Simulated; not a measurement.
# Si3C: from a guess to a relaxed structure, part 3 of 3

The task: take a trial cell of Si3C to zero force and stress.

DFT PBE, scalar-relativistic, plane waves, PAW.

### Step 6. Full relaxation

The end of the coarse run is made exact in the group found at a tolerance of 0.06 Å and reduced to its primitive cell.

The input, input.yaml:

```yaml
crystal:
  lattice:
    - [2.5812866248, 0.0, 0.0]
    - [-1.2906433124, 2.2354597915, 0.0]
    - [0.0, 0.0, 8.8644206643]
  atoms:
    - { symbol: Si, position: [0.0, 0.0, 0.7900434933] }
    - { symbol: Si, position: [0.0, 0.0, 0.2099565067] }
    - { symbol: Si, position: [0.0, 0.0, 0.5] }
    - { symbol: C, position: [0.0, 0.0, 0.0] }
basis:
  ecutwfc: 420
kpoints:
  mp_grid: { grid: [24, 24, 6] }
hamiltonian:
  xc: pbe
scf:
  occupations: { method: gaussian, width: 0.1 }
output:
  forces: true
  stress: true
  eigenvalues: true
  write_density: true
  write_potential: true
  elf: true
  volumetric_format: npy
relax:
  adjacent_minimum: "off"
  f_tol: 0.01
  max_steps: 80
  cell: { stress_tol: 0.05 }
```

Run with:

```bash
$ dft run input.yaml --threads 1 --pin off --max-ram 2560MiB --backend cpu --events-out ev --progress --plain --runs-dir out
```

Standard output:

```text
Warning: RAYON_NUM_THREADS=1 ignored (pool sized by the plan → 1); use --threads N
Engine: dft, x86_64-unknown-linux-gnu
Pseudopotentials: kind: paw
Pseudopotential: Si, paw, valence charge 4, recommended cutoff 420 eV (normal), Si.paw
Pseudopotential: C, paw, valence charge 4, recommended cutoff 420 eV (normal), C.paw
Functional definition: PBE
  parameter kappa = 0.804
  parameter beta = 0.06672455060314922
  exchange = pbe_x(kappa = kappa, mu = beta*pi^2/3)
  correlation = pbe_c(beta = beta)
Crystal: 4 atoms, lattice volume = 51.151 Å³
Basis set: ecut = 420 eV, 1019 PW (Γ), exchange–correlation on 36×36×120 points (8 copies of the dense FFT grid, shifted against one another)
Bands: 12, of which v1, the nominal top of the filled ones, is band 8 counted from 1 (7 counted from 0)
Symmetry: 24 space group operations
Space group: P6/mmm (ITA 191), of the structure as read, at distance tolerance 3.7e-5 Å
k-points: 244 of 3456
Non-local potential: Si, projectors of the file, l = 0: 2, l = 1: 2, l = 2: 2
Non-local potential: C, projectors of the file, l = 0: 2, l = 1: 2, l = 2: 1
PAW form: soft (Blöchl's): semilocal exchange-correlation on the pseudo side does not see the compensation charge
PAW one-centre angular grid: Si, 110 points (default); XC on 64 Gauss nodes
PAW one-centre angular grid: C, 110 points (default); XC on 64 Gauss nodes
Initial density: superposition of atomic densities (neutral atoms: chi_scale 0, normalization atom), corrected by the library's trained network
Initial wavefunctions: pseudopotential atomic-orbital guess
Functional: x = pbe(κ = 0.804, μ = 0.2195149727645171), c = pbe(β = 0.06672455060314922)
SCF iter   1: F=—  HF=-2154.395649 eV  |F-HF|=—  |Δ(HF+E_count)|=         —  Δρ=6.49e-3  dr2=1.87e-2  ethr=1.77e-3  ⟨swp⟩=5.8  Hψ=43284  notcnv=0  defer=70
automatic band count: the SCF goes on with 16 bands, as 12 were too few: the levels above may hold too much charge
preconditioner: auto → none  [metal: Δε(μ)=0.023 eV  Ē_g=10.978 eV  σ=0.100 eV  W_gap=0.13  n_scr=6 (ndim 8)  ℏωp=20.8 eV  f_vac=0.000  D(μ)=1.34/eV (n_scr^D=6)  sad-step TF]
SCF iter   2: F=—  HF=-2154.393305 eV  |F-HF|=—  |Δ(HF+E_count)|=   2.34e-3  Δρ=3.81e-3  dr2=7.63e-3  ethr=1.17e-4  ⟨swp⟩=1.0  Hψ=5856  notcnv=0  defer=104
SCF iter   3: F=—  HF=-2154.391686 eV  |F-HF|=—  |Δ(HF+E_count)|=   1.62e-3  Δρ=3.96e-4  dr2=7.05e-4  ethr=4.77e-5  ⟨swp⟩=2.0  Hψ=5119  notcnv=0  defer=104
SCF iter   4: F=—  HF=-2154.391609 eV  |F-HF|=—  |Δ(HF+E_count)|=   7.71e-5  Δρ=1.76e-4  dr2=2.12e-5  ethr=4.40e-6  ⟨swp⟩=1.2  Hψ=3331  notcnv=0  defer=104
SCF iter   5: F=—  HF=-2154.391471 eV  |F-HF|=—  |Δ(HF+E_count)|=   1.38e-4  Δρ=5.13e-5  dr2=3.05e-6  ethr=1.33e-7  ⟨swp⟩=2.6  Hψ=5285  notcnv=0  defer=104
SCF iter   6: F=—  HF=-2154.391471 eV  |F-HF|=—  |Δ(HF+E_count)|=   6.57e-7  Δρ=1.55e-5  dr2=1.75e-7  ethr=1.91e-8  ⟨swp⟩=1.7  Hψ=4536  notcnv=0  defer=104
SCF iter   7: F=-2154.391471 eV  HF=-2154.391471 eV  |F-HF|=6.54e-9  |Δ(HF+E_count)|=   3.86e-8  Δρ=2.73e-6  dr2=9.30e-9  ethr=6.25e-10  ⟨swp⟩=11.1  Hψ=23767  notcnv=0
SCF 1 converged in 7 iterations: F = -2154.391471 eV  dr2 = 9.30e-9
relax step   1: F+E_penalty+E_count = -2154.39147059 eV  Δ(F+E_penalty+E_count) = +0.000e0 eV  max|allowed force component| = 2.863e-1 eV/Å  Δτ_max = 0.0000 Å  P = +1.271 GPa  Ω = 51.151 Å³  (7 SCF iters, dr2 threshold 1.00e-7 eV, accepted)
Crystal: 4 atoms, lattice volume = 51.292 Å³
Bands: 16, of which v1, the nominal top of the filled ones, is band 8 counted from 1 (7 counted from 0)
Initial density: handed on by an earlier stage of this run
Initial wavefunctions: those handed on with the density
iter 1 solved again at ethr=1.81e-5 eV; its pass at ethr=3.10e-3 eV (dr2=2.89e-3 eV) is discarded
SCF iter   1: F=—  HF=-2154.395546 eV  |F-HF|=—  |Δ(HF+E_count)|=         —  Δρ=1.30e-3  dr2=2.90e-3  ethr=1.81e-5  ⟨swp⟩=1.5  Hψ=21792  notcnv=0
preconditioner: auto → none  [metal: Δε(μ)=0.006 eV  Ē_g=10.941 eV  σ=0.100 eV  W_gap=0.04  n_scr=6 (ndim 8)  ℏωp=20.7 eV  f_vac=0.000  D(μ)=1.49/eV (n_scr^D=6)]
SCF iter   2: F=—  HF=-2154.395264 eV  |F-HF|=—  |Δ(HF+E_count)|=   2.82e-4  Δρ=4.47e-4  dr2=8.84e-5  ethr=1.81e-5  ⟨swp⟩=1.0  Hψ=3904  notcnv=0
SCF iter   3: F=—  HF=-2154.395126 eV  |F-HF|=—  |Δ(HF+E_count)|=   1.38e-4  Δρ=1.57e-4  dr2=6.06e-5  ethr=5.52e-7  ⟨swp⟩=2.6  Hψ=5914  notcnv=0
iter 4 did not close the SCF: its close was put off for the readings that it lacked (scf_convergence_deferred on its scf_iter line)
SCF iter   4: F=-2154.395121 eV  HF=-2154.395121 eV  |F-HF|=1.29e-7  |Δ(HF+E_count)|=   4.98e-6  Δρ=2.50e-5  dr2=1.24e-7  ethr=3.79e-7  ⟨swp⟩=1.0  Hψ=3904  notcnv=0
iter 5 did not close the SCF: its close was put off for the readings that it lacked (scf_convergence_deferred on its scf_iter line)
SCF iter   5: F=-2154.395122 eV  HF=-2154.395121 eV  |F-HF|=1.67e-8  |Δ(HF+E_count)|=   1.46e-7  Δρ=8.63e-6  dr2=1.39e-8  ethr=7.75e-10  ⟨swp⟩=2.0  Hψ=5841  notcnv=0
SCF iter   6: F=-2154.395122 eV  HF=-2154.395122 eV  |F-HF|=1.62e-9  |Δ(HF+E_count)|=   1.94e-8  Δρ=1.23e-6  dr2=2.14e-9  ethr=8.68e-11  ⟨swp⟩=5.1  Hψ=17852  notcnv=0
SCF 2 converged in 6 iterations: F = -2154.395122 eV  dr2 = 2.14e-9
relax step   2: F+E_penalty+E_count = -2154.39512150 eV  Δ(F+E_penalty+E_count) = -3.651e-3 eV  max|allowed force component| = 1.762e-1 eV/Å  Δτ_max = 0.0049 Å  P = +0.633 GPa  Ω = 51.292 Å³  energy of the carried Pulay correction = -1.028e-4 eV  (6 SCF iters, dr2 threshold 4.00e-7 eV, accepted)
Crystal: 4 atoms, lattice volume = 51.383 Å³
iter 1 solved again at ethr=6.66e-5 eV; its pass at ethr=3.10e-3 eV (dr2=1.07e-2 eV) is discarded
SCF iter   1: F=—  HF=-2154.398446 eV  |F-HF|=—  |Δ(HF+E_count)|=         —  Δρ=2.20e-3  dr2=1.06e-2  ethr=6.66e-5  ⟨swp⟩=1.4  Hψ=22656  notcnv=0
preconditioner: auto → none  [metal: Δε(μ)=0.016 eV  Ē_g=10.913 eV  σ=0.100 eV  W_gap=0.09  n_scr=6 (ndim 8)  ℏωp=20.7 eV  f_vac=0.000  D(μ)=1.60/eV (n_scr^D=6)]
SCF iter   2: F=—  HF=-2154.397548 eV  |F-HF|=—  |Δ(HF+E_count)|=   8.98e-4  Δρ=7.33e-4  dr2=2.60e-4  ethr=6.65e-5  ⟨swp⟩=1.0  Hψ=3904  notcnv=0
SCF iter   3: F=—  HF=-2154.397418 eV  |F-HF|=—  |Δ(HF+E_count)|=   1.30e-4  Δρ=3.05e-4  dr2=1.68e-4  ethr=1.63e-6  ⟨swp⟩=2.5  Hψ=5875  notcnv=0
iter 4 did not close the SCF: its close was put off for the readings that it lacked (scf_convergence_deferred on its scf_iter line)
SCF iter   4: F=-2154.397405 eV  HF=-2154.397404 eV  |F-HF|=4.01e-7  |Δ(HF+E_count)|=   1.41e-5  Δρ=4.28e-5  dr2=3.86e-7  ethr=1.05e-6  ⟨swp⟩=1.0  Hψ=3904  notcnv=0
iter 5 did not close the SCF: its close was put off for the readings that it lacked (scf_convergence_deferred on its scf_iter line)
SCF iter   5: F=-2154.397405 eV  HF=-2154.397405 eV  |F-HF|=4.96e-8  |Δ(HF+E_count)|=   4.58e-7  Δρ=1.43e-5  dr2=3.98e-8  ethr=2.41e-9  ⟨swp⟩=2.0  Hψ=5847  notcnv=0
SCF iter   6: F=-2154.397405 eV  HF=-2154.397405 eV  |F-HF|=3.44e-9  |Δ(HF+E_count)|=   5.85e-8  Δρ=2.40e-6  dr2=5.58e-9  ethr=2.49e-10  ⟨swp⟩=5.3  Hψ=18713  notcnv=0
the search or the solves at the SCF's close seem to have found levels that the self-consistency loop had missed (the run counts 1). By its estimate they hold under 1e-12 electrons; where the run keeps them, the occupations were computed again with them
SCF 3 converged in 6 iterations: F = -2154.397405 eV  dr2 = 5.58e-9
relax step   3: F+E_penalty+E_count = -2154.39740476 eV  Δ(F+E_penalty+E_count) = -2.283e-3 eV  max|allowed force component| = 1.406e-2 eV/Å  Δτ_max = 0.0085 Å  P = -0.035 GPa  Ω = 51.383 Å³  energy of the carried Pulay correction = -1.689e-4 eV  (6 SCF iters, dr2 threshold 4.00e-7 eV, accepted)
Crystal: 4 atoms, lattice volume = 51.357 Å³
iter 1 solved again at ethr=1.16e-6 eV; its pass at ethr=3.10e-3 eV (dr2=1.86e-4 eV) is discarded
SCF iter   1: F=—  HF=-2154.397528 eV  |F-HF|=—  |Δ(HF+E_count)|=         —  Δρ=2.44e-4  dr2=1.87e-4  ethr=1.16e-6  ⟨swp⟩=1.0  Hψ=21600  notcnv=0
preconditioner: auto → none  [metal: Δε(μ)=0.028 eV  Ē_g=10.921 eV  σ=0.100 eV  W_gap=0.16  n_scr=6 (ndim 8)  ℏωp=20.7 eV  f_vac=0.000  D(μ)=1.55/eV (n_scr^D=6)]
SCF iter   2: F=—  HF=-2154.397513 eV  |F-HF|=—  |Δ(HF+E_count)|=   1.43e-5  Δρ=7.37e-5  dr2=4.24e-6  ethr=1.16e-6  ⟨swp⟩=1.0  Hψ=3904  notcnv=0
SCF iter   3: F=—  HF=-2154.397452 eV  |F-HF|=—  |Δ(HF+E_count)|=   6.10e-5  Δρ=3.69e-5  dr2=2.05e-6  ethr=2.65e-8  ⟨swp⟩=2.3  Hψ=5861  notcnv=0
SCF iter   4: F=—  HF=-2154.397452 eV  |F-HF|=—  |Δ(HF+E_count)|=   1.40e-7  Δρ=1.14e-5  dr2=1.41e-7  ethr=1.28e-8  ⟨swp⟩=1.0  Hψ=3904  notcnv=0
iter 5 did not close the SCF: its close was put off for the readings that it lacked (scf_convergence_deferred on its scf_iter line)
SCF iter   5: F=-2154.397452 eV  HF=-2154.397452 eV  |F-HF|=1.15e-9  |Δ(HF+E_count)|=   5.31e-9  Δρ=2.09e-6  dr2=2.81e-9  ethr=8.84e-10  ⟨swp⟩=1.0  Hψ=3904  notcnv=0
SCF iter   6: F=-2154.397452 eV  HF=-2154.397452 eV  |F-HF|=1.50e-11  |Δ(HF+E_count)|=  6.87e-10  Δρ=3.58e-7  dr2=4.21e-11  ethr=1.76e-11  ⟨swp⟩=4.4  Hψ=16734  notcnv=0
SCF 4 converged in 6 iterations: F = -2154.397452 eV  dr2 = 4.21e-11
relax step   4: F+E_penalty+E_count = -2154.39745225 eV  Δ(F+E_penalty+E_count) = -4.750e-5 eV  max|allowed force component| = 3.554e-4 eV/Å  Δτ_max = 0.0009 Å  P = -0.016 GPa  Ω = 51.357 Å³  energy of the carried Pulay correction = -1.504e-4 eV  (6 SCF iters, dr2 threshold 3.71e-8 eV, accepted)
Initial wavefunctions: pseudopotential atomic-orbital guess (no wavefunctions were taken with the density)
iter 1 solved again at ethr=1.74e-7 eV; its pass at ethr=3.10e-3 eV (dr2=2.78e-5 eV) is discarded
SCF iter   1: F=—  HF=-2154.397689 eV  |F-HF|=—  |Δ(HF+E_count)|=         —  Δρ=1.74e-5  dr2=4.22e-8  ethr=1.74e-7  ⟨swp⟩=3.1  Hψ=33743  notcnv=0
preconditioner: auto → none  [metal: Δε(μ)=0.027 eV  Ē_g=10.922 eV  σ=0.100 eV  W_gap=0.15  n_scr=6 (ndim 8)  ℏωp=20.7 eV  f_vac=0.000  D(μ)=1.54/eV (n_scr^D=6)]
SCF iter   2: F=—  HF=-2154.397629 eV  |F-HF|=—  |Δ(HF+E_count)|=   5.92e-5  Δρ=7.48e-6  dr2=7.01e-9  ethr=2.64e-10  ⟨swp⟩=2.5  Hψ=6399  notcnv=0
SCF iter   3: F=—  HF=-2154.397629 eV  |F-HF|=—  |Δ(HF+E_count)|=   8.54e-9  Δρ=4.17e-6  dr2=1.78e-9  ethr=4.38e-11  ⟨swp⟩=1.0  Hψ=3904  notcnv=0
SCF iter   4: F=—  HF=-2154.397629 eV  |F-HF|=—  |Δ(HF+E_count)|=   4.32e-9  Δρ=2.68e-7  dr2=1.82e-10  ethr=1.11e-11  ⟨swp⟩=2.5  Hψ=5708  notcnv=0
iter 5 did not close the SCF: its close was put off for the readings that it lacked (scf_convergence_deferred on its scf_iter line)
SCF iter   5: F=-2154.397629 eV  HF=-2154.397629 eV  |F-HF|=1.05e-11  |Δ(HF+E_count)|=  4.55e-12  Δρ=1.39e-7  dr2=1.49e-11  ethr=1.14e-12  ⟨swp⟩=1.0  Hψ=3909  notcnv=0
SCF iter   6: F=-2154.397629 eV  HF=-2154.397629 eV  |F-HF|=4.55e-13  |Δ(HF+E_count)|=  2.27e-12  Δρ=6.43e-8  dr2=1.43e-12  ethr=1.00e-12  ⟨swp⟩=3.8  Hψ=13710  notcnv=0
SCF 5 converged in 6 iterations: F = -2154.397629 eV  dr2 = 1.43e-12
relax step   5: F+E_penalty+E_count = -2154.39762943 eV  Δ(F+E_penalty+E_count) = -1.772e-4 eV  max|allowed force component| = 2.974e-4 eV/Å  Δτ_max = 0.0000 Å  P = -0.012 GPa  Ω = 51.357 Å³  stress off target by 3.47e-2 GPa  SCF on the basis re-selected at this cell (its energy is not comparable with the rows above)  (6 SCF iters)
basis re-selected at this cell: Δ(F+E_penalty+E_count) = -1.772e-4 eV, ΔP = +0.005 GPa vs the last step (what re-selecting the basis moved, of the pressure what is left beyond the Pulay correction that the steps carried, after the strain that the cell walked since its last selection, with what the two solves' SCF thresholds leave and, on support functions, any second-order correction that the steps lacked; it is no measure of the basis error at this ecutwfc). This SCF's stress stands 3.47e-2 GPa from its target on what of the cell is left free (relax.cell.stress_tol is 5.00e-2 GPa) and its largest allowed force component is 2.97e-4 eV/Å (relax.f_tol is 1.00e-2 eV/Å): within both
SCF converged after 6 iterations
Free energy (F): -2154.397629 eV
Harris-Foulkes:  -2154.397629 eV  (|F-HF|=4.55e-13)
Internal energy: -2154.389922 eV  (E = F + TS)
E sigma→0 (E₀):  -2154.393776 eV
Entropy (-TS):   -0.007707 eV (-1.927 meV/atom)
Fermi energy:    9.834014 eV
--- Per-component energies (eV) ---
  E_band       = 64.357012
  E_kinetic    = 208.528606
  E_local      = -130.876190  (includes V_loc(G=0)·N_el)
  E_nonlocal   = 103.445489
  E_hartree    = 48.293100
  E_xc         = -214.692525
  E_vxc        = -201.357982  (∫ρ·V_xc dr)
  E_paw        = -1635.666618  (= ΣΔE_a)
  E_vpaw       = -11.969129  (= ΣTr[D̂ρ^β])
  E_aug_tail   = 0.000022  (compensation charges beyond the density's cutoff)
  E_ewald      = -533.421807
  E_smearing   = -0.007707  (= −TS)
  E_closure    = 0.000000  (closes the sum)
  Σ components = -2154.397629   (vs F -2154.397629, Δ=0.00e0)
--- Forces (eV/Å), atoms counted from 1 ---
  atom   1  Si     0.00000000     0.00000000    -0.00029744
  atom   2  Si     0.00000000     0.00000000     0.00029744
  atom   3  Si    -0.00000000     0.00000000     0.00000000
  atom   4  C     -0.00000000     0.00000000     0.00000000
  max |Σ_I F_I| component: 2.05e-33 eV/Å
--- Stress (GPa, compression-positive) ---
       -0.034743       0.000000       0.000000
        0.000000      -0.034743       0.000000
        0.000000       0.000000       0.034544
  P = ⅓ Tr σ = -0.0116 GPa (-0.116 kbar)
--- Band table (eV; the first three rows and the last of 244) ---
  k-point 0: bands = ["-5.2423", "-2.9805", "-2.9611", "1.4805", "2.7864", "9.1402", "11.4005", "13.4778", "13.4778", "18.8292", "21.8001", "21.8001", "21.8774", "22.3631", "22.3631", "22.9474"]
  k-point 1: bands = ["-5.2241", "-3.4152", "-2.4218", "0.9364", "3.4064", "8.4625", "12.1036", "13.4774", "13.4774", "18.2375", "21.7251", "21.7251", "22.4000", "22.5195", "22.5195", "22.9684"]
  k-point 2: bands = ["-5.1839", "-3.7170", "-1.8193", "0.1378", "4.4249", "7.3234", "13.2860", "13.4774", "13.4774", "17.1240", "21.6241", "21.6241", "22.8518", "22.8518", "23.0200", "23.0200"]
  k-point 243: bands = ["0.3821", "4.2646", "5.2472", "5.2472", "5.9136", "5.9136", "6.2222", "7.6207", "8.1003", "8.1003", "9.3805", "9.3805", "12.6759", "14.8017", "16.5840", "16.5840"]
--- Relaxed structure (4 steps of the walk, 4 accepted, 1 SCFs on fresh bases) ---
  F+E_penalty+E_count = -2154.39762943 eV   max|allowed force component| = 2.974e-4 eV/Å   (the final SCF, on the basis selected at the relaxed cell)
  cell:  # Å, volume = 51.3573 Å³
    - [2.5812333156053846, 0.0, 0.0]
    - [-1.2906166578026923, 2.235413624408998, 0.0]
    - [0.0, 0.0, 8.900552899722884]
  atoms:
    - { symbol: Si, position: [1.938625740499811e-35, 3.0709060547030466e-35, 0.788431692686591] }
    - { symbol: Si, position: [-2.310434685660385e-35, -6.085722501101009e-36, 0.21156830731340898] }
    - { symbol: Si, position: [1.4381622849022362e-35, -3.393421302457243e-36, 0.5] }
    - { symbol: C, position: [-1.0663533397416616e-35, -2.12299167434722e-35, 2.4461884505367637e-20] }
```

Wall time 1.8 min (1 thread of Intel Xeon at 2.50GHz (Skylake/Cascade Lake), shared host); peak memory 0.5 GiB.

Step by step:

```csv
step,energy from step 1 (eV/cell),largest force component (eV/Å),pressure (GPa),volume (Å³)
1,0.0000,0.2863,1.27,51.15
2,-0.0037,0.1762,0.63,51.29
3,-0.0059,0.0141,-0.03,51.38
4,-0.0060,0.0004,-0.02,51.36
5,-0.0062,0.0003,-0.01,51.36
```

Step 1 is the start. Step 5 repeats the geometry before it on a plane-wave basis chosen anew for that cell, so its energy need not be comparable with the rows above.

|  | before | after | change |
| --- | --- | --- | --- |
| a (Å) | 2.581 | 2.581 | 0.0 % |
| b (Å) | 2.581 | 2.581 | 0.0 % |
| c (Å) | 8.864 | 8.901 | +0.4 % |
| volume (Å³/atom) | 12.79 | 12.84 | +0.4 % |
| shortest distance (Å) | 1.861 | 1.883 | +1.2 % |
| space group (0.01 Å) | P6/mmm | P6/mmm | same |

The run keeps the 24 symmetry operations of the start, so it could not have lowered the symmetry.

Density in a lattice plane of the grid's cell (edges 2.58 and 8.90 Å, at 0.000 of the third edge), which holds Si and C.

Values in e/Å³, 12 rows by 6 columns:
```
1.21 0.77 0.29 0.16 0.29 0.77
0.25 0.32 0.33 0.28 0.33 0.32
0.18 0.30 0.37 0.32 0.37 0.30
0.40 0.32 0.19 0.14 0.19 0.32
0.44 0.39 0.27 0.20 0.27 0.39
0.06 0.23 0.39 0.35 0.39 0.23
0.44 0.39 0.27 0.20 0.27 0.39
0.40 0.32 0.19 0.14 0.19 0.32
0.18 0.30 0.37 0.32 0.37 0.30
0.25 0.32 0.33 0.28 0.33 0.32
1.21 0.77 0.29 0.16 0.29 0.77
1.54 1.26 0.44 0.20 0.44 1.26
```
Columns run along the first of these edges and rows up along the second, over one cell in 6 and 12 even steps from the bottom left corner. Atoms in the plane (fractional): Si at (0.00, 0.79), Si at (1.00, 0.21), Si at (0.00, 0.50), C at (1.00, 0.00).

ELF in the same plane.

Ten even steps from '0' (0.01) to '9' (0.93):
```
885158
984148
544444
427772
447774
875357
973137
985258
456565
637773
456565
985258
973137
875357
447774
427772
544444
984148
885158
056265
```
Columns run along the first of these edges and rows up along the second, over one cell in 6 and 20 even steps from the bottom left corner. Atoms in the plane (fractional): Si at (0.00, 0.79), Si at (1.00, 0.21), Si at (0.00, 0.50), C at (1.00, 0.00).

Both are smooth fields of the valence electrons: close to the nuclei they are not physical.

The highest ELF values outside the cores: 0.94 on the C–Si line, 0.8 Å from C; 0.88 on the Si–Si line, 1.1 Å from Si.

### Step 7. Changing settings: ecutwfc 700 eV, xc_grid 2, accuracy medium

Changes to input.yaml since step 6:

```diff
@@ -11,3 +11,4 @@
 basis:
-  ecutwfc: 420
+  ecutwfc: "700 eV"
+  xc_grid: 2
 kpoints:
@@ -20,8 +21,4 @@
   forces: true
+  eigenvalues: true
   stress: true
-  eigenvalues: true
-  write_density: true
-  write_potential: true
-  elf: true
-  volumetric_format: npy
 relax:
@@ -31 +28,2 @@
   cell: { stress_tol: 0.05 }
+accuracy: medium
```

Run with:

```bash
$ dft run input.yaml --threads 1 --pin off --max-ram 2560MiB --backend cpu --events-out ev --progress --plain --runs-dir out
```

Standard output, cut to the lines that bear on the results:

```text
Warning: RAYON_NUM_THREADS=1 ignored (pool sized by the plan → 1); use --threads N
[...]
[... 4 set-up lines as earlier in the session ...]
[...]
Crystal: 4 atoms, lattice volume = 51.151 Å³
[...]
  cell:  # Å, volume = 51.3611 Å³
    - [2.5811913054433324, 0.0, 0.0]
    - [-1.2905956527216662, 2.235377242541444, 0.0]
    - [0.0, 0.0, 8.9015029992419]
  atoms:
    - { symbol: Si, position: [9.95320786036007e-38, 1.262016186864266e-37, 0.7884524716878412] }
    - { symbol: Si, position: [9.95320786036007e-38, 1.262016186864266e-37, 0.21154752831215895] }
    - { symbol: Si, position: [-1.2515800542388645e-36, -8.273217224999073e-37, 0.5] }
    - { symbol: C, position: [1.052515897031663e-36, 5.749184851270543e-37, 4.892376901073528e-20] }
```

Run time: 3.9 min. Hardware: 1 thread of Intel Xeon at 2.50GHz (Skylake/Cascade Lake), shared host; peak memory 0.72 GiB.

| run | ending | energy change | pressure (GPa) | gap (eV) | force (eV/Å) | cycles | time |
| --- | --- | --- | --- | --- | --- | --- | --- |
| step 6 | converged | 0 | 0.0 | 0.00 | 0.00 | - | 1.8 min |
| variant | converged | -0.9 meV/atom | 0.0 | 0.00 | 0.00 | - | 3.9 min |

Changing the cutoff, numerical grids and accuracy level moves the energy by -0.9 meV/atom.

### Step 8. Results

What follows sums up all 3 parts. Changes of volume or cell count from the first structure of part 1.

```
                              quantity                                                                       value
symmetry at the end (tolerance 0.05 Å)                                                space group P6/mmm (No. 191)
                     conventional cell  a = 2.581 Å, b = 2.581 Å, c = 8.901 Å, α = 90.00°, β = 90.00°, γ = 120.00°
                                volume                                                               12.84 Å³/atom
              energy over the elements                                                               +0.99 eV/atom
                       gap on the mesh                                                                none (metal)
```

In words: The space group P6/mmm (No. 191) is kept, and the volume per atom shrinks by 12.1 % from the first guess. The formation energy is positive, so the separate elements lie lower. No finished test with a distortion of lower symmetry is shown, so the end may be a saddle point. Other magnetic orders were not searched.
